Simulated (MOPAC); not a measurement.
# C2H8BNO (SMILES CCB(N)O) at PM6-DH+

Aim: the adiabatic ionisation energy of C2H8BNO at PM6-DH+, from 2 runs. 

The results are computed with MOPAC 23.2.5.

13 further runs of the same task are left out: 13 set aside as unsound or not needed.

## Step 1: Starting point

C2H8BNO: 13 atoms, total charge 0, spin state singlet. As SMILES, `CCB(N)O`. All atoms were displaced at random from a relaxed shape. The run starts from this shape.

Bond lengths: C1–C2 1.526 Å, C2–B3 1.562 Å, B3–N4 1.407 Å, B3–O5 1.396 Å, C1–H6 1.086 Å, C1–H7 1.089 Å, C1–H8 1.096 Å, C2–H9 1.100 Å, C2–H10 1.100 Å, N4–H11 1.020 Å, N4–H12 1.013 Å, O5–H13 0.973 Å. Some angles: C1–C2–B3 115.5°, C2–B3–N4 122.2°, C2–B3–O5 117.6°, N4–B3–O5 120.1°, C1–C2–H9 110.6°, C1–C2–H10 109.5°, B3–C2–H9 110.3°, B3–C2–H10 105.9°, C2–C1–H6 111.9°, C2–C1–H7 110.4°.

## Step 2: A structure relaxation at PM6-DH+

Contents of job.mop:

```
PM6-DH+ CYCLES=300 BONDS GNORM=0.01 PRECISE DISP EF AUX(PRECISION=6) T=10M THREADS=1
optimise of C2H8BNO
CCB(N)O
C     -0.868534     1.604339    -0.152217
C     -0.188666     0.523774     0.684571
B      0.526631    -0.603662    -0.126252
N      0.409898    -1.963746     0.216637
O      1.233603    -0.228279    -1.270250
H     -1.278140     2.397267     0.466714
H     -0.157540     2.049067    -0.847260
H     -1.687072     1.176190    -0.741511
H     -0.898823     0.087077     1.402102
H      0.587555     0.981324     1.314932
H      0.852681    -2.750016    -0.258018
H     -0.138967    -2.274086     1.009216
H      1.662915    -0.970778    -1.729610
```

Launch:

```sh
mopac job.mop
```

job.out:

```text
MOPAC v23.2.5
PM6-DH+ CALCULATION RESULTS

 *  PM6-DH+    - CORRECT DISPERSION AND HYDROGEN BOND TERMS USING PM6-DH+
 *  PRECISE    - TIGHTER CRITERIA TO BE USED
 *  EF         - USE EF ROUTINE FOR MINIMUM SEARCH
 *  THREADS=1  - MULTI-THREADING NOT USED
 *  CYCLES=    - DO A MAXIMUM OF 300 STEPS
 *  GNORM      - EXIT WHEN GRADIENT NORM DROPS BELOW 0.010
 *  AUX        - OUTPUT AUXILIARY INFORMATION
 *  DISP       - PRINT DISPERSION AND HYDROGEN BOND ENERGIES
 *  BONDS      - FINAL BOND-ORDER MATRIX TO BE PRINTED
PM6-DH+ CYCLES=300 BONDS GNORM=0.01 PRECISE DISP EF AUX(PRECISION=6) T=10M THREADS=1
 optimise of C2H8BNO
 CCB(N)O
   ATOM   CHEMICAL          X               Y               Z
  NUMBER   SYMBOL      (ANGSTROMS)     (ANGSTROMS)     (ANGSTROMS)

     1       C         -0.86853400  *   1.60433900  *  -0.15221700  *
     2       C         -0.18866600  *   0.52377400  *   0.68457100  *
     3       B          0.52663100  *  -0.60366200  *  -0.12625200  *
     4       N          0.40989800  *  -1.96374600  *   0.21663700  *
     5       O          1.23360300  *  -0.22827900  *  -1.27025000  *
     6       H         -1.27814000  *   2.39726700  *   0.46671400  *
     7       H         -0.15754000  *   2.04906700  *  -0.84726000  *
     8       H         -1.68707200  *   1.17619000  *  -0.74151100  *
     9       H         -0.89882300  *   0.08707700  *   1.40210200  *
    10       H          0.58755500  *   0.98132400  *   1.31493200  *
    11       H          0.85268100  *  -2.75001600  *  -0.25801800  *
    12       H         -0.13896700  *  -2.27408600  *   1.00921600  *
    13       H          1.66291500  *  -0.97077800  *  -1.72961000  *

          CARTESIAN COORDINATES

    NO.       ATOM           X           Y           Z

     1         C         -0.8685      1.6043     -0.1522
     2         C         -0.1887      0.5238      0.6846
     3         B          0.5266     -0.6037     -0.1263
     4         N          0.4099     -1.9637      0.2166
     5         O          1.2336     -0.2283     -1.2702
     6         H         -1.2781      2.3973      0.4667
     7         H         -0.1575      2.0491     -0.8473
     8         H         -1.6871      1.1762     -0.7415
     9         H         -0.8988      0.0871      1.4021
    10         H          0.5876      0.9813      1.3149
    11         H          0.8527     -2.7500     -0.2580
    12         H         -0.1390     -2.2741      1.0092
    13         H          1.6629     -0.9708     -1.7296

 "Third-Generation Hydrogen-Bonding Corrections for Semiempirical QM Methods and Force Fields"

           Empirical Formula: C2 H8 N O B  =    13 atoms

      MOLECULAR POINT GROUP   :   C1

      RHF CALCULATION, NO. OF DOUBLY OCCUPIED LEVELS = 15

          Geometry optimization using EF

          DIAGONAL MATRIX USED AS START HESSIAN

 CYCLE:     1 TIME:   0.000 TIME LEFT: 10.00M  GRAD.:    60.156 HEAT: -110.7827
 CYCLE:     2 TIME:   0.004 TIME LEFT: 10.00M  GRAD.:    25.917 HEAT: -111.9421
 CYCLE:     3 TIME:   0.000 TIME LEFT: 10.00M  GRAD.:    40.288 HEAT: -111.9718
 CYCLE:     4 TIME:   0.004 TIME LEFT: 10.00M  GRAD.:    26.894 HEAT: -112.3771
 CYCLE:     5 TIME:   0.000 TIME LEFT: 10.00M  GRAD.:    20.560 HEAT: -112.5368
 CYCLE:     6 TIME:   0.000 TIME LEFT: 10.00M  GRAD.:    11.956 HEAT: -112.6345
 CYCLE:     7 TIME:   0.004 TIME LEFT: 10.00M  GRAD.:     5.923 HEAT: -112.6888
 CYCLE:     8 TIME:   0.000 TIME LEFT: 10.00M  GRAD.:     9.315 HEAT: -112.6907
 CYCLE:     9 TIME:   0.000 TIME LEFT: 10.00M  GRAD.:     7.547 HEAT: -112.7223
 CYCLE:    10 TIME:   0.004 TIME LEFT: 10.00M  GRAD.:     7.981 HEAT: -112.7398
[... 115 lines of further cycles ...]
 CYCLE:   126 TIME:   0.004 TIME LEFT: 10.00M  GRAD.:     0.105 HEAT: -113.6579
 CYCLE:   127 TIME:   0.000 TIME LEFT: 10.00M  GRAD.:     0.259 HEAT: -113.6579
 CYCLE:   128 TIME:   0.000 TIME LEFT: 10.00M  GRAD.:     0.115 HEAT: -113.6579
 CYCLE:   129 TIME:   0.000 TIME LEFT: 10.00M  GRAD.:     0.047 HEAT: -113.6579
 CYCLE:   130 TIME:   0.004 TIME LEFT: 10.00M  GRAD.:     0.041 HEAT: -113.6579
 CYCLE:   131 TIME:   0.000 TIME LEFT: 10.00M  GRAD.:     0.048 HEAT: -113.6580
 CYCLE:   132 TIME:   0.000 TIME LEFT: 10.00M  GRAD.:     0.054 HEAT: -113.6580
 CYCLE:   133 TIME:   0.000 TIME LEFT: 10.00M  GRAD.:     0.019 HEAT: -113.6580
 CYCLE:   134 TIME:   0.004 TIME LEFT: 10.00M  GRAD.:     0.019 HEAT: -113.6580
 CYCLE:   135 TIME:   0.000 TIME LEFT: 10.00M  GRAD.:     0.007 HEAT: -113.6580

     GRADIENT =  0.00716 IS LESS THAN CUTOFF =  0.01000

 -------------------------------------------------------------------------------
 PM6-DH+ CYCLES=300 BONDS GNORM=0.01 PRECISE DISP EF AUX(PRECISION=6) T=10M THREADS=1
 optimise of C2H8BNO
 CCB(N)O

     GEOMETRY OPTIMISED USING EIGENVECTOR FOLLOWING (EF).
     SCF FIELD WAS ACHIEVED

                              PM6-DH+ CALCULATION

          FINAL HEAT OF FORMATION =       -113.65796 KCAL/MOL =    -475.54491 KJ/MOL

          TOTAL ENERGY            =     -20366.01912 KCAL/MOL = ELECTRONIC ENERGY + CORE-CORE REPULSION
          ENERGY OF ATOMS         =      20253.09636 KCAL/MOL
                              SUM =       -112.92276 KCAL/MOL
          DISPERSION ENERGY       =         -0.73520 KCAL/MOL
                              SUM =       -113.65796 KCAL/MOL = FINAL HEAT OF FORMATION

          TOTAL ENERGY            =       -883.15418 EV
          ELECTRONIC ENERGY       =      -3119.86792 EV
          CORE-CORE REPULSION     =       2236.71374 EV
          COSMO AREA              =        119.24 SQUARE ANGSTROMS
          COSMO VOLUME            =        104.58 CUBIC ANGSTROMS

          GRADIENT NORM           =          0.00716          =       0.00199 PER ATOM
          IONIZATION POTENTIAL    =         10.034229 EV
          HOMO LUMO ENERGIES (EV) =        -10.034  2.063
          NO. OF FILLED LEVELS    =         15
          MOLECULAR WEIGHT        =         72.9013         POINT GROUP:  C1

          MOLECULAR DIMENSIONS (Angstroms)

            Atom       Atom       Distance
            H    13    H     6     5.36900
            H    12    H    10     3.81293
            H     9    H     7     2.98865

          SCF CALCULATIONS        =        141

          WALL-CLOCK TIME         =      0.180 SECONDS
          COMPUTATION TIME        =      0.179 SECONDS

   ATOM   CHEMICAL          X               Y               Z
  NUMBER   SYMBOL      (ANGSTROMS)     (ANGSTROMS)     (ANGSTROMS)

     1       C         -1.25469574  *   1.19677470  *   0.08054870  *
     2       C          0.14836113  *   0.82886336  *   0.51889113  *
     3       B          0.64760536  *  -0.50799946  *  -0.17544518  *
     4       N         -0.07234423  *  -1.73194928  *  -0.22868072  *
     5       O          1.91895714  *  -0.43250632  *  -0.73116095  *
     6       H         -1.55502071  *   2.17073908  *   0.48869675  *
     7       H         -1.33085986  *   1.27066731  *  -1.01185502  *
     8       H         -1.99927699  *   0.46558460  *   0.41413589  *
     9       H          0.21463143  *   0.68325889  *   1.60936307  *
    10       H          0.87362366  *   1.61906857  *   0.25631364  *
    11       H          0.26134527  *  -2.54468291  *  -0.69192976  *
    12       H         -0.99390201  *  -1.80357124  *   0.14001878  *
    13       H          2.31262966  *  -1.17497599  *  -1.14642691  *

                             CARTESIAN COORDINATES

   1    C       -1.254695744     1.196774704     0.080548705
   2    C        0.148361134     0.828863365     0.518891128
   3    B        0.647605363    -0.507999456    -0.175445181
   4    N       -0.072344226    -1.731949276    -0.228680717
   5    O        1.918957143    -0.432506321    -0.731160952
   6    H       -1.555020712     2.170739084     0.488696747
   7    H       -1.330859862     1.270667315    -1.011855016
   8    H       -1.999276987     0.465584595     0.414135889
   9    H        0.214631426     0.683258886     1.609363066
  10    H        0.873623660     1.619068572     0.256313644
  11    H        0.261345268    -2.544682907    -0.691929757
  12    H       -0.993902013    -1.803571241     0.140018778
  13    H        2.312629661    -1.174975988    -1.146426906

           Empirical Formula: C2 H8 N O B  =    13 atoms

      MOLECULAR POINT GROUP   :   C1

                  EIGENVALUES
 -30.78802 -29.53284 -26.66766 -21.59816 -19.08168 -17.38754 -17.02155 -14.78194
 -14.10550 -13.18605 -12.59023 -12.47390 -11.56499 -10.69725 -10.03423   2.06278
   2.15993   3.64380   4.34810   5.05507   5.56451   5.87727   6.05205   6.44578
   6.54386   7.00918   7.09286   7.32049

              NET ATOMIC CHARGES AND DIPOLE CONTRIBUTIONS

  ATOM NO.   TYPE          CHARGE      No. of ELECS.   s-Pop       p-Pop
    1          C          -0.439185        4.4392     1.07642     3.36277
    2          C          -0.294377        4.2944     1.08328     3.21109
    3          B           0.323799        2.6762     0.94525     1.73095
    4          N          -0.544530        5.5445     1.45500     4.08953
    5          O          -0.549999        6.5500     1.70478     4.84522
    6          H           0.141200        0.8588     0.85880
    7          H           0.145525        0.8545     0.85447
    8          H           0.135416        0.8646     0.86458
    9          H           0.134806        0.8652     0.86519
   10          H           0.146737        0.8533     0.85326
   11          H           0.233346        0.7667     0.76665
   12          H           0.246103        0.7539     0.75390
   13          H           0.321159        0.6788     0.67884
 DIPOLE           X         Y         Z       TOTAL
 POINT-CHG.    -1.281    -1.364     0.091     1.873
 HYBRID         0.003    -0.788    -0.392     0.880
 SUM           -1.278    -2.152    -0.301     2.521

          ATOMIC ORBITAL ELECTRON POPULATIONS

     Atom    s        px        py        pz
    1  C   1.07642   1.05432   1.15061   1.15784
    2  C   1.08328   1.00839   1.09501   1.10770
    3  B   0.94525   0.56687   0.68302   0.48106
    4  N   1.45500   1.26657   1.21677   1.60618
    5  O   1.70478   1.52373   1.59250   1.72899
    6  H   0.85880
    7  H   0.85447
    8  H   0.86458
    9  H   0.86519
   10  H   0.85326
   11  H   0.76665
   12  H   0.75390
   13  H   0.67884

          BONDING CONTRIBUTION OF EACH M.O.

  1.5002  1.3138  1.9983  1.9569  1.8581  1.9960  1.7304  1.8816  1.8880  1.3515
  0.8288  1.4371  1.8635  1.9553  0.6172 -1.3973 -2.0812 -1.6954 -1.8339 -1.9339
 -1.8276 -1.9479 -1.9664 -1.8923 -1.8899 -1.9239 -1.9205 -1.8663

            (VALENCIES)   BOND ORDERS

     1  C     (3.938)     2  C 1.003     8  H 0.975     7  H 0.972     6  H 0.971

     2  C     (3.960)     1  C 1.003     3  B 0.985    10  H 0.963     9  H 0.960     4  N 0.013    13  H 0.013
                         11  H 0.011

     3  B     (3.381)     4  N 1.255     5  O 1.086     2  C 0.985    11  H 0.011     9  H 0.010

     4  N     (3.165)     3  B 1.255    11  H 0.916    12  H 0.913     5  O 0.057     2  C 0.013

     5  O     (2.050)     3  B 1.086    13  H 0.876     4  N 0.057    12  H 0.012

     6  H     (0.980)     1  C 0.971

     7  H     (0.979)     1  C 0.972

     8  H     (0.982)     1  C 0.975

     9  H     (0.982)     2  C 0.960     3  B 0.010

    10  H     (0.978)     2  C 0.963

    11  H     (0.946)     4  N 0.916     2  C 0.011     3  B 0.011

    12  H     (0.939)     4  N 0.913     5  O 0.012

    13  H     (0.897)     5  O 0.876     2  C 0.013

 *                    *
 * JOB ENDED NORMALLY *
 *                    *

 TOTAL JOB TIME:             0.18 SECONDS

 == MOPAC DONE ==
```

It took 0.2 s on 1 thread of Intel Xeon 6975P-C (Granite Rapids), shared host.

Steps, from the record of the run:

| step | energy from the first frame kept (eV) | largest force (eV/Å) |
| --- | --- | --- |
| 0 | 0.0000 | 1.6426 |
| 6 | -0.0827 | 0.1260 |
| 12 | -0.0887 | 0.0696 |
| 18 | -0.0940 | 0.0311 |
| 24 | -0.0949 | 0.0245 |
| 30 | -0.0952 | 0.0113 |
| 36 | -0.0957 | 0.0295 |
| 42 | -0.0972 | 0.0141 |
| 48 | -0.0975 | 0.0934 |
| 54 | -0.0989 | 0.0317 |
| 60 | -0.1035 | 0.0689 |
| 66 | -0.1129 | 0.0425 |
| 72 | -0.1176 | 0.0987 |
| 78 | -0.1205 | 0.0632 |
| 84 | -0.1229 | 0.0507 |
| 90 | -0.1240 | 0.0312 |
| 96 | -0.1245 | 0.0124 |
| 102 | -0.1246 | 0.0104 |
| 108 | -0.1246 | 0.0075 |
| 114 | -0.1247 | 0.0033 |
| 120 | -0.1247 | 0.0011 |
| 126 | -0.1247 | 0.0063 |
| 132 | -0.1247 | 0.0004 |
| 134 | -0.1247 | 0.0001 |

After the run. Bond lengths: C1–C2 1.515 Å, C2–B3 1.587 Å, B3–N4 1.421 Å, B3–O5 1.390 Å, C1–H6 1.098 Å, C1–H7 1.098 Å, C1–H8 1.096 Å, C2–H9 1.102 Å, C2–H10 1.104 Å, N4–H11 0.993 Å, N4–H12 0.995 Å, O5–H13 0.937 Å. Some angles: C1–C2–B3 111.7°, C2–B3–N4 125.6°, C2–B3–O5 114.6°, N4–B3–O5 119.7°, C1–C2–H9 112.0°, C1–C2–H10 111.4°, B3–C2–H9 107.6°, B3–C2–H10 107.0°, C2–C1–H6 111.2°, C2–C1–H7 111.6°.

(Part 1 of 2 ends here.)
